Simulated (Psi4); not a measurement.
# BH2SClO (SMILES OB(S)Cl): TPSS/def2-SVPD

What is the energy change on altering one bond length of BH2SClO at TPSS/def2-SVPD? 

Program for the calculation: Psi4 1.11.

1 further run of the same task is left out (set aside as unsound or not needed).

**1. The molecule**

BH2SClO: 6 atoms, total charge 0, spin state singlet. SMILES: `OB(S)Cl`. Geometry: relaxed at PBE0-D4/def2-TZVP. This is one conformer, not always the lowest.

Bond lengths: O1–B2 1.348 Å, B2–S3 1.800 Å, B2–Cl4 1.770 Å, O1–H5 0.962 Å, S3–H6 1.344 Å. Angles: O1–B2–S3 121.5°, O1–B2–Cl4 120.9°, S3–B2–Cl4 117.6°, B2–O1–H5 113.2°, B2–S3–H6 94.9°.

**2. Energy and gradient at TPSS/def2-SVPD**

File run.py:

```python
import psi4

psi4.set_memory(1600000000)
psi4.set_num_threads(1)
psi4.set_output_file('psi4.out', False)

molecule = psi4.geometry("""
O      0.301700     0.908000    -0.627200
B     -0.232300    -0.218400    -0.112900
S      0.333000    -0.896100     1.455800
Cl    -1.520700    -1.084000    -0.964300
H     -0.088300     1.162600    -1.468700
H      1.248600     0.063900     1.671200
symmetry c1
""")

options = {'basis': 'def2-SVPD', 'reference': 'rks', 'puream': True, 'e_convergence': 1e-09, 'd_convergence': 1e-08, 'scf_type': 'pk', 'dft_radial_points': 99, 'dft_spherical_points': 590}
psi4.set_options(options)

e, wfn = psi4.gradient("tpss", return_wfn=True)
psi4.oeprop(wfn, "DIPOLE", "MAYER_INDICES", "WIBERG_LOWDIN_INDICES")
print('gradient / Eh bohr^-1')
print(e.np.round(6))
print(f'energy = {wfn.energy():.10f} Eh')
```

Launch:

```console
$ python run.py
```

psi4.out:

```text
[...]
  Running in c1 symmetry.
[...]
  Nuclear repulsion =  185.660834831533833
[...]
  Multiplicity = 1
[...]
  Nalpha       = 24
  Nbeta        = 24
[...]
    Number of basis functions: 113
[...]
   @RKS iter   1:  -959.26572998110407    6.69061e-02   6.89981e-03 DIIS/ADIIS
[...]
   @RKS iter  12:  -959.53052189843595   -1.47793e-12   4.56969e-09 DIIS
[...]
    Orbital Energies [Eh]
    ---------------------
    Doubly Occupied:
       1A   -100.991219     2A    -88.365090     3A    -18.946272
       4A     -9.261709     5A     -7.760933     6A     -7.046169
       7A     -7.040034     8A     -7.038910     9A     -6.699095
      10A     -5.747509    11A     -5.742906    12A     -5.739141
      13A     -0.986657    14A     -0.788716    15A     -0.702044
      16A     -0.541905    17A     -0.455215    18A     -0.412424
      19A     -0.372831    20A     -0.355606    21A     -0.319825
      22A     -0.307398    23A     -0.297376    24A     -0.253610
[...]
  @RKS Final Energy:  -959.53052189843595
   => Energetics <=
    Nuclear Repulsion Energy =            185.6608348315338333
    One-Electron Energy =               -1692.1198701752962279
    Two-Electron Energy =                 614.3232935998242965
    DFT Exchange-Correlation Energy =     -67.3947801544977949
    Empirical Dispersion Energy =           0.0000000000000000
    VV10 Nonlocal Energy =                  0.0000000000000000
    Total Energy =                       -959.5305218984359499
[...]
  -Total Gradient:
     Atom            X                  Y                   Z
    ------   -----------------  -----------------  -----------------
       1       -0.007383073396    -0.005258087021    -0.004533687744
       2       -0.000685016196     0.002064724402    -0.003328837712
       3        0.002039225482     0.006830610833    -0.004814999239
       4        0.007378071614     0.004876635643     0.004973583750
       5        0.003476363015    -0.003888182268     0.009330139635
       6       -0.004826941901    -0.004627995406    -0.001625539025
[...]
 Multipole Moments:
 ------------------------------------------------------------------------------------
     Multipole            Electronic (a.u.)      Nuclear  (a.u.)        Total (a.u.)
 ------------------------------------------------------------------------------------
 L = 1.  Multiply by 2.5417464519 to convert [e a0] to [Debye]
 Dipole X            :         -2.5165241            2.7267076            0.2101834
 Dipole Y            :         -1.8135994            2.3516676            0.5380683
 Dipole Z            :         -1.5245629            1.2149838           -0.3095792
 Magnitude           :                                                    0.6553883
[...]
```

Standard output:

```text
gradient / Eh bohr^-1
[[-0.007383 -0.005258 -0.004534]
 [-0.000685  0.002065 -0.003329]
 [ 0.002039  0.006831 -0.004815]
 [ 0.007378  0.004877  0.004974]
 [ 0.003476 -0.003888  0.00933 ]
 [-0.004827 -0.004628 -0.001626]]
energy = -959.5305218984 Eh
```

Run time: 81 s. Hardware: 1 thread of Intel Xeon Platinum 8259CL at 2.50GHz (Skylake/Cascade Lake), shared host; peak memory 0.65 GiB.

**3. The distorted shape**

File input.dat:

```
memory 1.6 GB

molecule mol {
  O      0.132103     1.111318    -1.097830
  B     -0.401897    -0.015082    -0.583530
  S      0.333000    -0.896100     1.455800
  Cl    -1.690297    -0.880682    -1.434930
  H     -0.257897     1.365918    -1.939330
  H      1.248600     0.063900     1.671200
  symmetry c1
  no_reorient
  no_com
}

set {
  puream true
  e_convergence 1e-09
  d_convergence 1e-08
  scf_type pk
  dft_radial_points 99
  dft_spherical_points 590
}

e, wfn = gradient('tpss/def2-SVPD', return_wfn=True)
oeprop(wfn, 'LOWDIN_CHARGES', 'DIPOLE', 'MAYER_INDICES', title='TPSS')
```

Launch:

```console
$ psi4 -i input.dat -o output.dat -n 1
```

output.dat:

```text
[...]
  Running in c1 symmetry.
[...]
  Nuclear repulsion =  169.156600479741456
[...]
  Multiplicity = 1
[...]
  Nalpha       = 24
  Nbeta        = 24
[...]
    Number of basis functions: 113
[...]
   @RKS iter   1:  -959.24199789355441   -1.97132e-01   6.68050e-03 DIIS/ADIIS
[...]
   @RKS iter  12:  -959.48178334550050   -8.18545e-12   8.69893e-09 DIIS
[...]
    Orbital Energies [Eh]
    ---------------------
    Doubly Occupied:
       1A   -101.012797     2A    -88.358472     3A    -18.970589
       4A     -9.282922     5A     -7.749291     6A     -7.067691
       7A     -7.061262     8A     -7.059945     9A     -6.745420
      10A     -5.736206    11A     -5.733503    12A     -5.726260
      13A     -1.008012    14A     -0.805132    15A     -0.653262
      16A     -0.565304    17A     -0.459505    18A     -0.401188
      19A     -0.386660    20A     -0.358066    21A     -0.324729
      22A     -0.319435    23A     -0.284262    24A     -0.224122
[...]
  @RKS Final Energy:  -959.48178334550050
   => Energetics <=
    Nuclear Repulsion Energy =            169.1566004797414564
    One-Electron Energy =               -1658.8601987697102231
    Two-Electron Energy =                 597.4826402234950820
    DFT Exchange-Correlation Energy =     -67.2608252790267755
    Empirical Dispersion Energy =           0.0000000000000000
    VV10 Nonlocal Energy =                  0.0000000000000000
    Total Energy =                       -959.4817833455005029
[...]
  -Total Gradient:
     Atom            X                  Y                   Z
    ------   -----------------  -----------------  -----------------
       1       -0.006692033629     0.010750556234    -0.021640865299
       2       -0.016831336741     0.015426523965    -0.041358541978
       3        0.025530941988    -0.018676593648     0.057368718450
       4       -0.002037398608     0.002803331182    -0.006054273272
       5        0.004436620062    -0.004058454487     0.010885538050
       6       -0.004411775531    -0.006248234287     0.000795606524
[...]
 Multipole Moments:
 ------------------------------------------------------------------------------------
     Multipole            Electronic (a.u.)      Nuclear  (a.u.)        Total (a.u.)
 ------------------------------------------------------------------------------------
 L = 1.  Multiply by 2.5417464519 to convert [e a0] to [Debye]
 Dipole X            :         44.0877717          -44.1610231           -0.0732514
 Dipole Y            :         36.7248260          -36.0261962            0.6986299
 Dipole Z            :         23.8041107          -24.6976433           -0.8935326
 Magnitude           :                                                    1.1365958
[...]
```

Run time: 77 s. Hardware: 1 thread of Intel Xeon Platinum 8259CL at 2.50GHz (Skylake/Cascade Lake), shared host; peak memory 0.64 GiB.

**4. Results**

At TPSS/def2-SVPD:

| quantity | value |
| --- | --- |
| first shape: total energy | -959.53052 Eh |
| first shape: dipole moment | 1.67 D |
| first shape: HOMO energy | -6.90 eV |
| first shape: LUMO energy | -1.06 eV |
| first shape: HOMO–LUMO gap | 5.84 eV |
| first shape: largest force on an atom | 0.550 eV/Å |
| distorted shape: total energy | -959.48178 Eh |
| distorted shape: dipole moment | 2.89 D |
| distorted shape: HOMO energy | -6.10 eV |
| distorted shape: LUMO energy | -2.01 eV |
| distorted shape: HOMO–LUMO gap | 4.09 eV |
| distorted shape: largest force on an atom | 3.369 eV/Å |
| energy change with the B2–S3 bond stretched from 1.800 to 2.340 Å | 1.326 eV |

What this shows: With the B2–S3 bond stretched from 1.800 to 2.340 Å the energy rises by 1.33 eV (31 kcal/mol). The first shape isn't relaxed at this level, so the change isn't measured from a minimum. The largest force (first shape) is 0.55 eV/Å: the shape isn't a stationary point for this species at this level.
